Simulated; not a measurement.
Debugging vertical energies of changing the electron count of C₂H₇FSi, SMILES CC[SiH2]F (unnamed code's Python interface).

`ip.py`
```python
# -*- coding: utf-8 -*-
'''Vertical ionisation energy and electron affinity of C2H7FSi.'''

import dft as az

BASIS_SET = 'def2-SVPD'
XC = 'CAM-B3LYP'


def total_energy(molecule, charge=0, unpaired=0):
    calc = (
        molecule.calculation()
        .basis(gaussian=BASIS_SET)
        .functional(XC)
    )
    if charge:
        calc = calc.charge(charge)
    if unpaired:
        calc = calc.spin('collinear', total=unpaired)
    return calc.run().report['free_energy_ev']

system = (
    az.Crystal.molecule()
    .atom('C', (-0.677, 1.1522, 0.2664))
    .atom('C', (-0.1862, -0.1761, 0.6372))
    .atom('Si', (0.7949, -1.0349, -0.6851))
    .atom('F', (-0.0264, -1.2384, -1.9656))
    .atom('H', (-1.3847, 1.1286, -0.6345))
    .atom('H', (-1.3013, 1.6361, 1.083))
    .atom('H', (0.111, 1.8979, 0.02))
    .atom('H', (0.471, -0.0485, 1.5323))
    .atom('H', (-1.0211, -0.8018, 0.9533))
    .atom('H', (2.0067, -0.2119, -1.0256))
    .atom('H', (-0.377, 1.1522, 0.2664))
)

# total-energy differences at one geometry
parent = total_energy(system, 0, 0)
cation = total_energy(system, 1, 1)
print(f'E(N)   = {parent:.5f} eV')
print(f'E(N-1) = {cation:.5f} eV  (1 unpaired)')
print(f'vertical ionisation energy {cation - parent:.3f} eV')
anion = total_energy(system, -1, 1)
print(f'E(N+1) = {anion:.5f} eV  (1 unpaired)')
print(f'vertical electron affinity {parent - anion:.3f} eV' + ('' if anion < parent else ' (unbound in this basis)'))
print(f'fundamental gap IP - EA = {cation + anion - 2 * parent:.3f} eV')
```

Output of `python ip.py`:
```text
E(N)   = -12674.89278 eV
E(N-1) = -12669.43551 eV  (1 unpaired)
vertical ionisation energy 5.457 eV
E(N+1) = -12674.69750 eV  (1 unpaired)
vertical electron affinity -0.195 eV (unbound in this basis)
fundamental gap IP - EA = 5.653 eV
```

The script ran to its end, but the result can't be trusted. Why?

The fault: two atoms almost overlap. The correction:

Script `ip.py`:
```python
# -*- coding: utf-8 -*-
'''Vertical ionisation energy and electron affinity of C2H7FSi.'''

import dft as az

BASIS_SET = 'def2-SVPD'
XC = 'CAM-B3LYP'


def total_energy(molecule, charge=0, unpaired=0):
    calc = (
        molecule.calculation()
        .basis(gaussian=BASIS_SET)
        .functional(XC)
    )
    if charge:
        calc = calc.charge(charge)
    if unpaired:
        calc = calc.spin('collinear', total=unpaired)
    return calc.run().report['free_energy_ev']

system = (
    az.Crystal.molecule()
    .atom('C', (-0.677, 1.1522, 0.2664))
    .atom('C', (-0.1862, -0.1761, 0.6372))
    .atom('Si', (0.7949, -1.0349, -0.6851))
    .atom('F', (-0.0264, -1.2384, -1.9656))
    .atom('H', (-1.3847, 1.1286, -0.6345))
    .atom('H', (-1.3013, 1.6361, 1.083))
    .atom('H', (0.111, 1.8979, 0.02))
    .atom('H', (0.471, -0.0485, 1.5323))
    .atom('H', (-1.0211, -0.8018, 0.9533))
    .atom('H', (2.0067, -0.2119, -1.0256))
    .atom('H', (1.2785, -2.3602, -0.1609))
)

# total-energy differences at one geometry
parent = total_energy(system, 0, 0)
cation = total_energy(system, 1, 1)
print(f'E(N)   = {parent:.5f} eV')
print(f'E(N-1) = {cation:.5f} eV  (1 unpaired)')
print(f'vertical ionisation energy {cation - parent:.3f} eV')
anion = total_energy(system, -1, 1)
print(f'E(N+1) = {anion:.5f} eV  (1 unpaired)')
print(f'vertical electron affinity {parent - anion:.3f} eV' + ('' if anion < parent else ' (unbound in this basis)'))
print(f'fundamental gap IP - EA = {cation + anion - 2 * parent:.3f} eV')
```

With that change:

```console
$ python ip.py
E(N)   = -12776.42798 eV
E(N-1) = -12765.60394 eV  (1 unpaired)
vertical ionisation energy 10.824 eV
E(N+1) = -12774.66094 eV  (1 unpaired)
vertical electron affinity -1.767 eV (unbound in this basis)
fundamental gap IP - EA = 12.591 eV
```

Notes:
- Total energies depend on the basis set; only differences at equal settings carry meaning.
- The geometry is a force-field or estimated start, not a minimum of this method, and the basis set is short of its limit. All parts are taken at fixed geometry, without zero-point energy. At an unrelaxed start these energies can be a whole eV from those at the minimum, and a small affinity can change sign.
- A negative electron affinity means that the anion is unbound here; its size hangs on the basis and tends to about zero as the basis grows, and so does its part in any gap built on it.
- The whole script took 48 s on 1 thread of Intel(R) Xeon(R) Platinum 8259CL CPU @ 2.50GHz (Skylake/Cascade Lake), with other jobs on the host, peak memory 0.52 GiB.

(A comment or docstring line of the script was reworded after the run, the code is as it ran; lines on the test bed's own set-up are left out of the output.)
